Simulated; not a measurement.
# GeI2: the cost of one run

Computed with an electronic-structure code (DFT PBE, scalar-relativistic, plane waves, PAW, unless a step's input says otherwise).

3 further runs of the same task are left out: 2 that didn't finish, 1 set aside as unsound or not needed.

**1. Starting point**

Symmetry: P-3m1, No. 164, trigonal system. Conventional cell: a = 4.300 Å, b = 4.300 Å, c = 30.590 Å, α = 90.00°, β = 90.00°, γ = 120.00°. Around Ge (site symmetry -3m) lie 6 I at 3.03 Å. I (site symmetry 3m) has 3 Ge at 3.03 Å as nearest neighbours.

Structure file:

```cif
data_structure
_symmetry_space_group_name_H-M 'P 1'
_symmetry_Int_Tables_number 1
_cell_length_a 4.2999
_cell_length_b 4.2999
_cell_length_c 30.5900
_cell_angle_alpha 90.000
_cell_angle_beta 90.000
_cell_angle_gamma 120.000
_cell_volume 489.81
loop_
_atom_site_label
_atom_site_type_symbol
_atom_site_fract_x
_atom_site_fract_y
_atom_site_fract_z
_atom_site_occupancy
Ge1 Ge 0.00000 0.00000 0.29421 1
I1 I 0.66667 0.33333 0.35123 1
I2 I 0.33333 0.66667 0.23720 1
```

The cell was relaxed beforehand at this level, from a generated guess; it needn't be the stable form of this composition. At a tolerance of 0.02 Å it has layer group p-3m1 (No. 72); it has 5.34 Å²/atom, an uncorrected energy of -0.35 eV/atom over the elements.

It is a sheet, periodic along a and b, with vacuum along c; volumes and pressures of the box carry no meaning, and space groups named for it are those of the box.

**2. Bands, states and charges**

input.yaml reads:

```yaml
crystal:
  lattice:
    - [4.299884904, 0.0, 0.0]
    - [-2.149942452, 3.7238095602, 0.0]
    - [0.0, 0.0, 30.59000032]
  atoms:
    - { symbol: Ge, position: [0.0, 0.0, 0.2942137923] }
    - { symbol: I, position: [0.6666666667, 0.3333333333, 0.3512251181] }
    - { symbol: I, position: [0.3333333333, 0.6666666667, 0.2372024665] }
  periodic: [true, true, false]
basis:
  ecutwfc: 420
kpoints:
  mp_grid: { grid: [6, 6, 1] }
  band_path:
    path:
      - [0.0, 0.0, 0.0]
      - [0.5, 0.0, 0.0]
      - [0.33333333, 0.33333333, 0.0]
      - [0.0, 0.0, 0.0]
    npoints: 14
hamiltonian:
  xc: pbe
scf:
  occupations: { method: gaussian, width: 0.02 }
  n_extra_bands: 7
output:
  forces: true
  stress: true
  eigenvalues: true
  populations: true
  dos: { projected: true, de: 0.02, nscf_kmesh: { grid: [9, 9, 1] } }
  bader: true
```

Command:

```
> dft run input.yaml --threads 1 --pin off --max-ram 2560MiB --backend cpu --events-out ev --progress --plain --runs-dir out
```

Q: Estimate wall time and peak memory on 1 thread of Intel Xeon at 2.50GHz (Skylake/Cascade Lake), shared host.

About 1.9 min, with a peak of 0.75 GiB.
